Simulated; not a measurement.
# Sr2Al: the cost of one run

Method: DFT PBE, scalar-relativistic, plane waves, PAW.

### Step 1. The system as given

Symmetry: Fm-3m, No. 225, cubic system. The conventional cell has a = 6.791 Å, b = 6.791 Å, c = 6.791 Å, α = 90.00°, β = 90.00°, γ = 90.00°. Sr (site symmetry -43m) is surrounded by 4 Al at 2.94 Å. Al (site symmetry m-3m) has 8 Sr at 2.94 Å as nearest neighbours.

Structure file:

```cif
data_structure
_symmetry_space_group_name_H-M 'P 1'
_symmetry_Int_Tables_number 1
_cell_length_a 4.8022
_cell_length_b 4.8022
_cell_length_c 4.8022
_cell_angle_alpha 60.000
_cell_angle_beta 60.000
_cell_angle_gamma 60.000
_cell_volume 78.31
loop_
_atom_site_label
_atom_site_type_symbol
_atom_site_fract_x
_atom_site_fract_y
_atom_site_fract_z
_atom_site_occupancy
Sr1 Sr 0.25000 0.25000 0.25000 1
Sr2 Sr 0.75000 0.75000 0.75000 1
Al1 Al 0.00000 0.00000 0.00000 1
```

Recipe of the guess: species swapped into a database cell of Rb2S (Fm-3m, No. 225), with Sr on the Rb sites and Al on the S sites. Its size is a rough estimate.

### Step 2. A first look at the guess

input.yaml

```yaml
crystal:
  lattice:
    - [0.0, 3.39569888, 3.39569888]
    - [3.39569888, 0.0, 3.39569888]
    - [3.39569888, 3.39569888, 0.0]
  atoms:
    - { symbol: Sr, position: [0.25, 0.25, 0.25] }
    - { symbol: Sr, position: [0.75, 0.75, 0.75] }
    - { symbol: Al, position: [0.0, 0.0, 0.0] }
basis:
  ecutwfc: 420
kpoints:
  mp_grid: { grid: [4, 4, 4] }
hamiltonian:
  xc: pbe
scf:
  occupations: { method: gaussian, width: 0.1 }
  lower_state_search: "off"
output:
  forces: true
  stress: true
  eigenvalues: true
```

Run with:

```console
$ dft run input.yaml --threads 1 --pin off --max-ram 2560MiB --backend cpu --events-out ev --progress --plain --runs-dir out
```

What time and memory should one allow on 1 thread of Arm Neoverse V1, shared host?

About 1 s, with a peak of 0.29 GiB.
